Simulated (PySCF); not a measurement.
# C₆H₈ClF: a tour of settings

Aim: see how C₆H₈ClF (`C=CCC(=C)[C@@H](F)Cl`) answers to the choice of functional, basis, grid and SCF options.

The runs use PySCF 2.14.0, with density-fitted response routines of our own; the level of theory stands in each step. All values are computed, except where a source is named. Atoms are numbered from 0 throughout.

## (1) The starting structure

16 atoms, charge 0, multiplicity 1; geometry from: GFN2-xTB.

Bonds of the start (Å): C0–C1 1.32, C1–C2 1.50, C2–C3 1.50, C3–C4 1.32, C3–C5 1.50, C5–F6 1.36, C5–Cl7 1.80, C0–H8 1.08, C0–H9 1.08, C1–H10 1.08, C2–H11 1.09, C2–H12 1.09, C4–H13 1.08, C4–H14 1.08, C5–H15 1.10.

## (2) Shielding tensors: WP04/IGLO-II

The job: settings as JSON, then the geometry in Å.

```
{"job": {"kind": "nmr", "xc": "WP04", "basis": "IGLO-II", "pop": false}, "charge": 0, "multiplicity": 1}
C      2.422389     0.673579     0.132663
C      1.539194    -0.272069    -0.124431
C      0.346549    -0.573708     0.736762
C     -0.924715    -0.377388    -0.044113
C     -1.710124    -1.361713    -0.450896
C     -1.231457     1.056824    -0.348466
F     -2.200116     1.201962    -1.286412
Cl    -1.801986     1.880960     1.147957
H      2.344581     1.301017     1.005866
H      3.265503     0.856219    -0.511423
H      1.633054    -0.890784    -1.007394
H      0.396153    -1.610507     1.074945
H      0.345506     0.082350     1.609592
H     -1.477301    -2.389380    -0.233410
H     -2.605885    -1.176781    -1.018032
H     -0.348944     1.608365    -0.694621
```

With the program's defaults for keys left out, this is: GIAO WP04/IGLO-II NMR shielding, non-relativistic, gas phase.

Run with:

```console
$ OMP_NUM_THREADS=1 python probes_run.py task.json out
```

The driver reads the jobs from task.json and runs them one after another.

What it wrote:

```text
coarse grid: 14192 points
cycle   1  E = -805.1332856364  dE =  8.238e-01  |g| = 9.878e-01  |ddm| = 3.288e+00
cycle   2  E = -804.9408109854  dE =  1.925e-01  |g| = 1.477e+00  |ddm| = 1.533e+00
cycle   3  E = -805.2985010951  dE = -3.577e-01  |g| = 2.453e-01  |ddm| = 9.918e-01
cycle   4  E = -805.3102101976  dE = -1.171e-02  |g| = 7.586e-02  |ddm| = 2.156e-01
cycle   5  E = -805.3111891590  dE = -9.790e-04  |g| = 4.607e-02  |ddm| = 7.612e-02
cycle   6  E = -805.3116656798  dE = -4.765e-04  |g| = 6.974e-03  |ddm| = 2.933e-02
cycle   7  E = -805.3116758784  dE = -1.020e-05  |g| = 2.629e-03  |ddm| = 6.386e-03
cycle   8  E = -805.3116771536  dE = -1.275e-06  |g| = 1.134e-03  |ddm| = 2.077e-03
final grid: 133576 points
cycle   9  E = -805.3260602186  dE = -1.253e-04  |g| = 8.861e-03  |ddm| = 5.309e-02
cycle  10  E = -805.3260445951  dE =  1.562e-05  |g| = 1.211e-02  |ddm| = 1.346e-02
cycle  11  E = -805.3260764308  dE = -3.184e-05  |g| = 2.367e-03  |ddm| = 8.852e-03
cycle  12  E = -805.3260775660  dE = -1.135e-06  |g| = 6.860e-04  |ddm| = 1.731e-03
cycle  13  E = -805.3260776580  dE = -9.204e-08  |g| = 3.337e-04  |ddm| = 5.867e-04
cycle  14  E = -805.3260776831  dE = -2.512e-08  |g| = 6.182e-05  |ddm| = 2.382e-04
cycle  15  E = -805.3260776839  dE = -7.185e-10  |g| = 2.729e-05  |ddm| = 5.904e-05
converged SCF energy = -805.3260776839

GIAO shielding tensors (ppm)
atom      isotropic    diamagn.    paramagn.     s11        s22        s33       span
  0 C       57.769     254.140    -196.372    -52.871     73.893    152.283    205.154
  1 C       36.190     256.912    -220.722    -80.410     44.672    144.307    224.716
  2 C      135.069     247.411    -112.342    119.164    135.799    150.243     31.079
  3 C       26.958     258.839    -231.882    -89.044     34.974    134.943    223.986
  4 C       60.809     254.123    -193.314    -41.162     65.541    158.047    199.208
  5 C       64.296     243.042    -178.746     23.086     65.237    104.565     81.479
  6 F      335.822     472.637    -136.814    257.374    330.674    419.418    162.044
  7 Cl     634.462    1152.687    -518.225    345.591    517.358   1040.437    694.846
  8 H       27.326      32.471      -5.145     23.717     27.016     31.245      7.527
  9 H       27.460      30.168      -2.708     24.629     26.897     30.853      6.224
 10 H       26.829      32.653      -5.824     24.088     26.727     29.672      5.585
 11 H       29.527      31.922      -2.396     26.000     28.993     33.587      7.587
 12 H       29.406      32.670      -3.264     26.560     30.573     31.085      4.525
 13 H       27.337      32.242      -4.905     24.484     26.487     31.040      6.556
 14 H       26.998      30.972      -3.973     24.151     25.288     31.556      7.406
 15 H       25.821      30.832      -5.011     22.407     25.534     29.521      7.114
```

It took 52 s on 1 thread of Arm Neoverse N1, shared host; peak memory 0.95 GiB.

Shifts follow as δ = σ(reference) − σ, with reference shieldings (ppm) from runs at the same level and on the same kind of geometry: ¹H TMS 32.51, ¹³C TMS 178.8, ¹⁹F CFCl3 180.2. The references are single molecules in the gas phase, so shifts against H2O, NH3, PH3, H3PO4 or CFCl3 are not on the usual liquid scales and can be off by tens of ppm.

```csv
atoms,environment,σ (ppm),δ (ppm)
C3,fully substituted alkene carbon,27.0,151.8
C1,alkene CH,36.2,142.6
C0,terminal =CH2 carbon,57.8,121.0
C4,terminal =CH2 carbon,60.8,117.9
C5,allylic sp3 CH bonded to Cl and F,64.3,114.5
C2,allylic sp3 CH2,135.1,43.7
H15,hydrogen on an allylic sp3 CH bonded to Cl and F,25.82,6.69
H10,hydrogen on an alkene CH,26.83,5.68
H14,hydrogen on a terminal =CH2 carbon,27.00,5.51
H8,hydrogen on a terminal =CH2 carbon,27.33,5.19
H13,hydrogen on a terminal =CH2 carbon,27.34,5.17
H9,hydrogen on a terminal =CH2 carbon,27.46,5.05
H12,hydrogen on an allylic sp3 CH2,29.41,3.10
H11,hydrogen on an allylic sp3 CH2,29.53,2.98
F6,fluorine on an sp3 carbon,335.8,-155.6
Cl7,chlorine bonded to C,634,–
```

## (3) Indirect couplings: LDA/ANO-RCC-VDZP

The job: settings as JSON, then the geometry in Å.

```
{"job": {"kind": "j", "xc": "LDA", "basis": "ANO-RCC-VDZP", "grid": 0, "scf": {"max_cycle": 56}}, "charge": 0, "multiplicity": 1}
C      3.149106     0.875653     0.172462
C      2.000952    -0.353690    -0.161760
C      0.450514    -0.745820     0.957791
C     -1.202130    -0.490604    -0.057347
C     -2.223161    -1.770227    -0.586165
C     -1.600894     1.373871    -0.453006
F     -2.860151     1.562551    -1.672336
Cl    -2.342582     2.445248     1.492344
H      3.047955     1.691322     1.307626
H      4.245154     1.113085    -0.664850
H      2.122970    -1.158019    -1.309612
H      0.514999    -2.093659     1.397429
H      0.449158     0.107055     2.092470
H     -1.920491    -3.106194    -0.303433
H     -3.387650    -1.529815    -1.323442
H     -0.453627     2.090874    -0.903007
```

With the program's defaults for keys left out, this is: LDA/ANO-RCC-VDZP indirect spin-spin coupling, non-relativistic, gas phase.

What it wrote:

```text
final grid: 14192 points
cycle   1  E = -787.8776549897  dE = -1.019e+00  |g| = 8.455e-01  |ddm| = 4.809e+00
cycle   2  E = -778.1003866726  dE =  9.777e+00  |g| = 5.878e+00  |ddm| = 6.760e+00
cycle   3  E = -787.3921280206  dE = -9.292e+00  |g| = 1.527e+00  |ddm| = 6.104e+00
cycle   4  E = -787.8854345812  dE = -4.933e-01  |g| = 9.704e-01  |ddm| = 2.507e+00
cycle   5  E = -788.0683671611  dE = -1.829e-01  |g| = 2.860e-01  |ddm| = 1.247e+00
cycle   6  E = -788.0697909012  dE = -1.424e-03  |g| = 2.896e-01  |ddm| = 7.527e-01
cycle   7  E = -788.0942725361  dE = -2.448e-02  |g| = 1.126e-01  |ddm| = 5.107e-01
cycle   8  E = -788.0969069608  dE = -2.634e-03  |g| = 5.989e-02  |ddm| = 1.692e-01
cycle   9  E = -788.0978816396  dE = -9.747e-04  |g| = 2.359e-02  |ddm| = 8.687e-02
cycle  10  E = -788.0979849308  dE = -1.033e-04  |g| = 1.339e-02  |ddm| = 3.793e-02
cycle  11  E = -788.0979918991  dE = -6.968e-06  |g| = 1.323e-02  |ddm| = 3.207e-02
cycle  12  E = -788.0980450584  dE = -5.316e-05  |g| = 2.270e-03  |ddm| = 1.676e-02
cycle  13  E = -788.0980458163  dE = -7.579e-07  |g| = 1.631e-03  |ddm| = 4.130e-03
cycle  14  E = -788.0980465653  dE = -7.491e-07  |g| = 4.660e-04  |ddm| = 2.398e-03
cycle  15  E = -788.0980465797  dE = -1.436e-08  |g| = 4.339e-04  |ddm| = 1.173e-03
cycle  16  E = -788.0980466133  dE = -3.360e-08  |g| = 3.124e-04  |ddm| = 6.640e-04
cycle  17  E = -788.0980465723  dE =  4.097e-08  |g| = 4.782e-04  |ddm| = 8.040e-04
cycle  18  E = -788.0980466353  dE = -6.300e-08  |g| = 1.376e-04  |ddm| = 5.900e-04
cycle  19  E = -788.0980466421  dE = -6.778e-09  |g| = 2.968e-05  |ddm| = 2.331e-04
cycle  20  E = -788.0980466404  dE =  1.660e-09  |g| = 7.827e-05  |ddm| = 1.217e-04
cycle  21  E = -788.0980466423  dE = -1.900e-09  |g| = 1.330e-05  |ddm| = 1.019e-04
cycle  22  E = -788.0980466424  dE = -2.115e-11  |g| = 9.963e-06  |ddm| = 2.391e-05
converged SCF energy = -788.0980466424

Indirect spin-spin couplings (Hz)
  i      j    bonds     total        FC       PSO       DSO        SD
  0 C    1 C    1     92.798   103.463   -10.722     0.057         -
  0 C    2 C    2     -6.823    -6.636    -0.176    -0.011         -
  0 C    3 C    3     13.117    13.162    -0.036    -0.009         -
  0 C    4 C    4      1.523     1.496     0.050    -0.023         -
  0 C    5 C    4      0.952     0.917     0.023     0.012         -
  0 C    6 F    5      0.846     0.922    -0.464    -0.050     0.438
  0 C    8 H    1    215.363   214.558     0.639     0.166         -
  0 C    9 H    1    220.014   219.279     0.584     0.150         -
  0 C   10 H    2      1.647     2.823    -0.965    -0.211         -
  0 C   11 H    3     13.314    13.389     0.065    -0.141         -
  0 C   12 H    3     -0.974    -0.824    -0.186     0.036         -
  0 C   13 H    5     -0.359    -0.344     0.065    -0.081         -
  0 C   14 H    5      1.009     1.029     0.075    -0.095         -
  1 C    2 C    1     36.446    37.790    -1.432     0.088         -
  1 C    3 C    2    -19.035   -18.874    -0.189     0.029         -
  1 C    4 C    3     10.728    10.663     0.073    -0.008         -
  1 C    5 C    3     -0.437    -0.399    -0.065     0.027         -
  1 C    6 F    4     -1.514    -1.544     0.525    -0.036    -0.459
  1 C    8 H    2     -9.849    -8.503    -1.148    -0.199         -
  1 C    9 H    2     -4.352    -3.038    -1.100    -0.214         -
  1 C   10 H    1    222.755   222.159     0.347     0.250         -
  1 C   11 H    2     -1.548    -1.495    -0.024    -0.029         -
  1 C   12 H    2      1.477     1.615    -0.114    -0.024         -
  1 C   13 H    4     -3.607    -3.604     0.013    -0.017         -
  1 C   14 H    4     -3.424    -3.412     0.077    -0.089         -
  1 C   15 H    4     -0.341    -0.445    -0.072     0.177         -
  2 C    3 C    1     26.909    28.553    -1.751     0.107         -
  2 C    4 C    2     -4.201    -3.845    -0.350    -0.006         -
  2 C    5 C    2     12.928    12.880     0.017     0.031         -
  2 C    6 F    3      5.604     4.172    -0.832    -0.092     2.356
  2 C    8 H    3      2.770     2.782    -0.036     0.024         -
  2 C    9 H    3     22.659    22.727     0.105    -0.172         -
  2 C   10 H    2     20.105    20.215    -0.042    -0.068         -
  2 C   11 H    1    180.151   179.435     0.454     0.263         -
  2 C   12 H    1    180.479   179.772     0.424     0.283         -
  2 C   13 H    3      0.895     0.910    -0.043     0.027         -
  2 C   14 H    3     16.584    16.649     0.099    -0.164         -
  2 C   15 H    3      0.141     0.085    -0.034     0.089         -
  3 C    4 C    1     84.810    94.634    -9.907     0.083         -
  3 C    5 C    1      4.695     8.302    -3.739     0.132         -
  3 C    6 F    2     -4.357     3.814   -11.103     0.041     2.891
  3 C    8 H    4     -4.326    -4.303     0.000    -0.023         -
  3 C    9 H    4     -2.988    -2.961     0.051    -0.079         -
  3 C   10 H    3      0.768     0.703    -0.001     0.066         -
  3 C   11 H    2      9.210     9.286    -0.090     0.014         -
  3 C   12 H    2     -4.341    -4.291    -0.087     0.037         -
  3 C   13 H    2     -3.650    -2.413    -1.093    -0.143         -
  3 C   14 H    2    -14.047   -12.875    -1.039    -0.133         -
  3 C   15 H    2     28.478    28.647    -0.215     0.046         -
  4 C    5 C    2      0.288    -0.488     0.769     0.007         -
  4 C    6 F    3      3.011     0.355     1.533     0.034     1.089
  4 C    8 H    5     -0.315    -0.303     0.075    -0.087         -
  4 C    9 H    5      1.353     1.363     0.074    -0.084         -
  4 C   10 H    4      0.239     0.225    -0.002     0.016         -
  4 C   11 H    3     -1.264    -1.108    -0.193     0.038         -
  4 C   12 H    3     11.493    11.525     0.104    -0.136         -
  4 C   13 H    1    221.230   220.644     0.405     0.181         -
  4 C   14 H    1    232.341   231.809     0.337     0.194         -
  4 C   15 H    3      1.944     1.947     0.143    -0.146         -
  5 C    6 F    1   -212.593  -195.301   -37.981     0.421    20.268
  5 C    8 H    5     -0.167    -0.201    -0.019     0.053         -
  5 C    9 H    5      0.410     0.400     0.034    -0.024         -
  5 C   11 H    3     22.338    22.313     0.136    -0.110         -
  5 C   12 H    3     -3.434    -3.488    -0.070     0.123         -
  5 C   13 H    3     21.890    21.839     0.197    -0.146         -
  5 C   14 H    3     -1.559    -1.613     0.008     0.047         -
  5 C   15 H    1    240.062   239.761    -0.115     0.416         -
  6 F    8 H    6     -0.380    -0.321     0.122    -0.219     0.037
  6 F    9 H    6     -0.314    -0.238     0.145    -0.217    -0.005
  6 F   10 H    5      0.349     0.086     0.509    -0.124    -0.122
  6 F   11 H    4      8.808     8.795     0.416    -0.483     0.080
  6 F   12 H    4     -1.661    -1.532     0.391    -0.414    -0.106
  6 F   13 H    4     -0.337     0.279     0.380    -0.504    -0.492
  6 F   14 H    4     -0.809    -0.205    -1.180     0.545     0.031
  6 F   15 H    2     22.753    27.092     0.410    -0.235    -4.514
  8 H    9 H    2     23.513    23.683     1.284    -1.453         -
  8 H   10 H    3     30.503    30.996     0.785    -1.278         -
  8 H   11 H    4     -3.198    -3.114     0.324    -0.407         -
  8 H   12 H    4      0.736     0.518    -0.507     0.724         -
  8 H   14 H    6     -0.357    -0.262     0.265    -0.360         -
  9 H   10 H    3      1.975     2.112     0.110    -0.247         -
  9 H   11 H    4      0.741     0.893     0.456    -0.608         -
  9 H   12 H    4     -1.531    -1.370     0.436    -0.597         -
  9 H   13 H    6     -0.380    -0.311     0.224    -0.292         -
 10 H   11 H    3     -0.719    -0.751     0.183    -0.151         -
 10 H   12 H    3     14.039    14.303     0.784    -1.048         -
 10 H   14 H    5     -0.178    -0.133     0.181    -0.227         -
 10 H   15 H    5      0.215     0.114    -0.071     0.172         -
 11 H   12 H    2     -0.722    -0.684     0.796    -0.835         -
 11 H   14 H    4     -1.570    -1.407     0.424    -0.587         -
 11 H   15 H    4      2.392     2.495     0.458    -0.561         -
 12 H   13 H    4     -2.729    -2.652     0.363    -0.440         -
 12 H   14 H    4      0.998     1.145     0.466    -0.613         -
 13 H   14 H    2     22.865    23.032     1.209    -1.376         -
 13 H   15 H    4      9.299     9.449     0.482    -0.632         -
 14 H   15 H    4      0.546     0.674     0.431    -0.559         -
```

It took 2.6 min on 1 thread of Arm Neoverse N1, shared host; peak memory 0.61 GiB.

It converged, yet the result is unsound: the state lies near a triplet instability (lowest triplet Hessian root 0.033 Eh), which can inflate the couplings, so they are set aside; all coordinates were scaled by 1.3; grid level 0 is too coarse. Its HOMO lies at -6.14 eV, against -8.80 eV in step 2 (WP04/IGLO-II), a different level, so the two don't compare directly.

[end of part 1 of 3]
